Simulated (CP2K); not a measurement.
# GeCl2 (SMILES [Cl][Ge][Cl]): levels of theory compared

Wanted: a comparison of 3 runs (AM1, PM3, PM6) of GeCl2. 

Program for the calculation: CP2K 2026.2.

**1. The system as given**

GeCl2 has 3 atoms, charge 0, and is taken as a singlet. As SMILES, `[Cl][Ge][Cl]`. Geometry: a GFN2-xTB relaxation, a rough one for these elements and not checked as a minimum.

Bond lengths: Ge1–Cl2 2.162 Å, Ge1–Cl3 2.162 Å. Angles: Cl2–Ge1–Cl3 99.5°.

**2. Energy and gradient at AM1 (run 1)**

File mol.inp:

```
&GLOBAL
  PROJECT_NAME mol
  RUN_TYPE ENERGY_FORCE
  PRINT_LEVEL LOW
&END GLOBAL

&FORCE_EVAL
  METHOD Quickstep
  &DFT
    CHARGE 0
    MULTIPLICITY 1
    # Quickstep
    &QS
      METHOD AM1
      EPS_DEFAULT 1.0E-10
      &SE
        &COULOMB
          CUTOFF [angstrom] 50
          RC_RANGE [angstrom] 0
        &END COULOMB
        &EXCHANGE
          CUTOFF [angstrom] 50
          RC_RANGE [angstrom] 0
        &END EXCHANGE
      &END SE
    &END QS
    &POISSON
      PERIODIC NONE
      POISSON_SOLVER ANALYTIC
    &END POISSON
    &SCF
      SCF_GUESS CORE
      EPS_SCF 1.0E-06
      MAX_SCF 25
      &OT ON
        MINIMIZER DIIS
        PRECONDITIONER FULL_SINGLE_INVERSE
        STEPSIZE 0.02
      &END OT
      &OUTER_SCF
        EPS_SCF 1.0E-06
        MAX_SCF 2
      &END OUTER_SCF
    &END SCF
    &PRINT
      &MOMENTS
        PERIODIC F
        REFERENCE COM
        MAX_MOMENT 1
      &END MOMENTS
      &MO_CUBES
        NLUMO 5
        NHOMO -1
        WRITE_CUBE F
      &END MO_CUBES
      &HIRSHFELD OFF
      &END HIRSHFELD
    &END PRINT
  &END DFT
  &SUBSYS
    &CELL
      ABC [angstrom] 11.3 8 9.4
      PERIODIC NONE
    &END CELL
    &COORD
      Ge     5.657335     3.989335     3.997045
      Cl     7.300285     3.977625     5.402955
      Cl     3.999715     4.022375     5.384675
    &END COORD
  &END SUBSYS
  &PRINT
    &FORCES ON
    &END FORCES
  &END PRINT
&END FORCE_EVAL
```

Command:

```
OMP_NUM_THREADS=1 cp2k.psmp mol.inp > mol.out
```

The program printed:

```text
CP2K| version string:                                       CP2K version 2026.2
[...]
 GLOBAL| Method name                                                        CP2K
[...]
 GLOBAL| Run type                                                   ENERGY_FORCE
[...]
                             - Atoms:                                          3
[...]
                             - Spherical basis functions:                     12
[...]
 Number of electrons:                                                         18
[...]
     1 OT DIIS     0.20E-01    0.0     0.09567069       -30.2790401335 -3.03E+01
[...]
     4 OT DIIS     0.20E-01    0.0     0.00000030       -30.5487850902 -3.84E-11
  *** SCF run converged in     4 steps ***
  Core-core repulsion energy [eV]:                            536.85907467278525
  Core Hamiltonian energy [eV]:                             -1388.77662809829735
  Two-electron integral energy [eV]:                           41.28567197132761
  Electronic energy [eV]:                                   -1368.13379211263350
  Total energy [eV]:                                         -831.27471743984825
  Atomic reference energy [eV]:                               829.50068058652448
  Heat of formation [kcal/mol]:                               -40.91026495293662
[...]
 SE_DIPOLE| Moment [Debye]         -0.00892649       0.01443123       1.89181948
 SE_DIPOLE| Derivative [a.u.]       0.00000000       0.00000000       0.00000000
 *** WARNING in qs_scf_post_se.F:140 :: Printing of MO cube files not ***
 *** implemented for Semi-Empirical method.                           ***
 ENERGY| Total FORCE_EVAL ( QS ) energy [hartree]            -30.548785090164266
 FORCES| Atomic forces [hartree/bohr]
 FORCES|   Atom     x               y               z               |f|
 FORCES|      1 -8.97905520E-05  2.23201472E-04  2.93467398E-02   2.93477260E-02
 FORCES|      2 -1.53339880E-02  9.67043095E-05 -1.47857680E-02   2.13016308E-02
 FORCES|      3  1.54237786E-02 -3.19905782E-04 -1.45609719E-02   2.12136085E-02
 FORCES| Sum    -3.33066907E-16 -3.46944695E-18  0.00000000E+00
 FORCES| Total atomic force                                       3.33084977E-16
[...]
```

It took 0.64 s on 1 thread of Arm Neoverse N1, shared host; peak memory 0.14 GiB.

**3. Energy and gradient at PM3 (run 2)**

File mol.inp:

```
&GLOBAL
    PROJECT_NAME mol
    RUN_TYPE ENERGY_FORCE
    PRINT_LEVEL MEDIUM
&END GLOBAL
&FORCE_EVAL
    METHOD QUICKSTEP
    &DFT
        ! Quickstep
        &QS
            METHOD PM3
            EPS_DEFAULT 1.0E-12
            &SE
                &COULOMB
                    CUTOFF [angstrom] 50
                    RC_RANGE [angstrom] 0
                &END COULOMB
                &EXCHANGE
                    CUTOFF [angstrom] 50
                    RC_RANGE [angstrom] 0
                &END EXCHANGE
            &END SE
        &END QS
        &POISSON
            PERIODIC NONE
            POISSON_SOLVER ANALYTIC
        &END POISSON
        ! self-consistent field
        &SCF
            SCF_GUESS ATOMIC
            EPS_SCF 1.0E-07
            MAX_SCF 40
            &OT
                MINIMIZER DIIS
                PRECONDITIONER FULL_SINGLE_INVERSE
            &END OT
            &OUTER_SCF
                EPS_SCF 1.0E-07
                MAX_SCF 10
            &END OUTER_SCF
        &END SCF
        ! extra output
        &PRINT
            &MOMENTS
                PERIODIC F
                REFERENCE COM
                MAX_MOMENT 1
            &END MOMENTS
            &MO_CUBES
                NLUMO 5
                NHOMO -1
                WRITE_CUBE F
            &END MO_CUBES
            &HIRSHFELD OFF
            &END HIRSHFELD
        &END PRINT
    &END DFT
    &SUBSYS
        &CELL
            ABC 13.3 10 11.4
            PERIODIC NONE
        &END CELL
        &COORD
            Ge     0.004890    -0.007110    -0.931180
            Cl     1.647840    -0.018820     0.474730
            Cl    -1.652730     0.025930     0.456450
        &END COORD
        &TOPOLOGY
            &CENTER_COORDINATES
            &END CENTER_COORDINATES
        &END TOPOLOGY
    &END SUBSYS
    &PRINT
        &FORCES ON
        &END FORCES
    &END PRINT
&END FORCE_EVAL
```

Command:

```
OMP_NUM_THREADS=1 cp2k.psmp -i mol.inp -o mol.out
```

The program printed:

```text
CP2K| version string:                                       CP2K version 2026.2
[...]
 GLOBAL| Method name                                                        CP2K
[...]
 GLOBAL| Run type                                                   ENERGY_FORCE
[...]
                             - Atoms:                                          3
[...]
                             - Spherical basis functions:                     12
[...]
 Number of electrons:                                                         18
[...]
     1 OT DIIS     0.80E-01    0.0     0.60403697       -24.8851785067 -2.49E+01
[...]
     9 OT DIIS     0.80E-01    0.0     0.00000009       -26.5809523557 -1.49E-13
  *** SCF run converged in     9 steps ***
  Core-core repulsion energy [eV]:                            498.69637700933828
  Core Hamiltonian energy [eV]:                             -1106.37754711339221
  Two-electron integral energy [eV]:                         -231.24665544056458
  Electronic energy [eV]:                                   -1222.00087483367452
  Total energy [eV]:                                         -723.30449782433629
  Atomic reference energy [eV]:                               720.80083418652430
  Heat of formation [kcal/mol]:                               -57.73585964915092
[...]
 SE_DIPOLE| Moment [Debye]         -0.02440972       0.03731325       4.88889920
 SE_DIPOLE| Derivative [a.u.]       0.00000000       0.00000000       0.00000000
 *** WARNING in qs_scf_post_se.F:140 :: Printing of MO cube files not ***
 *** implemented for Semi-Empirical method.                           ***
 ENERGY| Total FORCE_EVAL ( QS ) energy [hartree]            -26.580952355720449
 FORCES| Atomic forces [hartree/bohr]
 FORCES|   Atom     x               y               z               |f|
 FORCES|      1  1.03030061E-04 -9.35895254E-05 -1.21913126E-02   1.21921072E-02
 FORCES|      2  7.80484864E-03 -5.98538308E-05  6.12266455E-03   9.91999324E-03
 FORCES|      3 -7.90787870E-03  1.53443356E-04  6.06864807E-03   9.96928181E-03
 FORCES| Sum    -1.66533454E-16 -3.46944695E-18 -5.55111512E-17
 FORCES| Total atomic force                                       1.75575956E-16
[...]
```

It took 0.84 s on 1 thread of Arm Neoverse N1, shared host; peak memory 0.14 GiB.

**4. Energy and forces at PM6 (run 3)**

File gas.inp:

```
&global
  project gas
  run_type ENERGY_FORCE
  print_level MEDIUM
&end
&force_eval
  method QUICKSTEP
  &dft
    charge 0
    multiplicity 1
    # Quickstep
    &qs
      method PM6
      eps_default 1.0E-10
      &se
        &coulomb
          cutoff [angstrom] 50
          rc_range [angstrom] 0
        &end
        &exchange
          cutoff [angstrom] 50
          rc_range [angstrom] 0
        &end
      &end
    &end
    # isolated system
    &poisson
      periodic NONE
      poisson_solver ANALYTIC
    &end
    &scf
      scf_guess ATOMIC
      eps_scf 1.0E-06
      max_scf 75
      &diagonalization
        algorithm STANDARD
      &end
      &mixing
        method DIRECT_P_MIXING
        alpha 0.8
      &end
    &end
    &print
      &moments
        periodic F
        reference COM
        max_moment 1
      &end
      &mo ON
        energies T
        occupation_numbers T
        ndigits 6
        &each
          qs_scf 0
        &end
        add_last NUMERIC
      &end
      &hirshfeld OFF
      &end
    &end
  &end
  &subsys
    # box in angstrom
    &cell
      abc [angstrom] 19.3 16 17.4
      periodic NONE
    &end
    &coord
      Ge     0.004890    -0.007110    -0.931180
      Cl     1.647840    -0.018820     0.474730
      Cl    -1.652730     0.025930     0.456450
    &end
    &topology
      &center_coordinates
      &end
    &end
  &end
  &print
    &forces ON
    &end
  &end
&end
```

Command:

```
OMP_NUM_THREADS=1 cp2k.psmp gas.inp > gas.out
```

The program printed:

```text
CP2K| version string:                                       CP2K version 2026.2
[...]
 GLOBAL| Method name                                                        CP2K
[...]
 GLOBAL| Run type                                                   ENERGY_FORCE
[...]
                             - Atoms:                                          3
[...]
                             - Spherical basis functions:                     22
[...]
 Number of electrons:                                                         18
[...]
     1 P_Mix/Diag. 0.80E+00    0.0     0.86582140       -20.2819981224 -2.03E+01
[...]
    11 DIIS/Diag.  0.26E-06    0.0     0.00000036       -21.7160695618 -5.99E-12
  *** SCF run converged in    11 steps ***
  Core-core repulsion energy [eV]:                            505.21311490578665
  Core Hamiltonian energy [eV]:                              -940.77255223820021
  Two-electron integral energy [eV]:                         -310.72973474068755
  Electronic energy [eV]:                                   -1096.13741960854395
  Total energy [eV]:                                         -590.92430470275724
  Atomic reference energy [eV]:                               588.88668858652443
  Heat of formation [kcal/mol]:                               -46.98854763432937
[...]
 SE_DIPOLE| Moment [Debye]         -0.01091577       0.01970570       2.58555115
 SE_DIPOLE| Derivative [a.u.]       0.00000000       0.00000000       0.00000000
 ENERGY| Total FORCE_EVAL ( QS ) energy [hartree]            -21.716069561835088
 FORCES| Atomic forces [hartree/bohr]
 FORCES|   Atom     x               y               z               |f|
 FORCES|      1  9.44905819E-05 -4.17385294E-05 -5.34811701E-03   5.34911452E-03
 FORCES|      2  3.82192811E-03 -3.18025758E-05  2.66738564E-03   4.66080379E-03
 FORCES|      3 -3.91641869E-03  7.35411052E-05  2.68073138E-03   4.74658450E-03
 FORCES| Sum     1.11022302E-16 -8.67361738E-19 -1.11022302E-16
 FORCES| Total atomic force                                       1.57011642E-16
[...]
```

It took 0.4 s on 1 thread of Arm Neoverse N1, shared host; peak memory 0.14 GiB.

**5. All runs side by side**

| run | level | SCF convergence threshold | SCF iteration cap | starting guess | energy (Eh) | dipole moment (D) | heat of formation (kcal/mol) | largest force (eV/Å) | wall time |
| --- | --- | --- | --- | --- | --- | --- | --- | --- | --- |
| 1 | AM1 | 1e-06 | 25 | core | -30.548785 | 1.89 | -40.9 | 1.509 | 0.64 s |
| 2 | PM3 | 1e-07 | 40 | atomic | -26.580952 | 4.89 | -57.7 | 0.627 | 0.84 s |
| 3 | PM6 | 1e-06 | 75 | atomic | -21.716070 | 2.59 | -47.0 | 0.275 | 0.4 s |

**6. Results**

| quantity | value |
| --- | --- |
| run 3: total energy | -21.71607 Eh |
| run 3: dipole moment | 2.59 D |
| run 3: HOMO energy | -9.81 eV |
| run 3: heat of formation | -47.0 kcal/mol |
| run 3: largest force on an atom | 0.275 eV/Å |

What this shows: The dipole moment runs from 1.89 D (AM1) to 4.89 D (PM3). All runs together took 1.9 s, the longest 0.84 s.
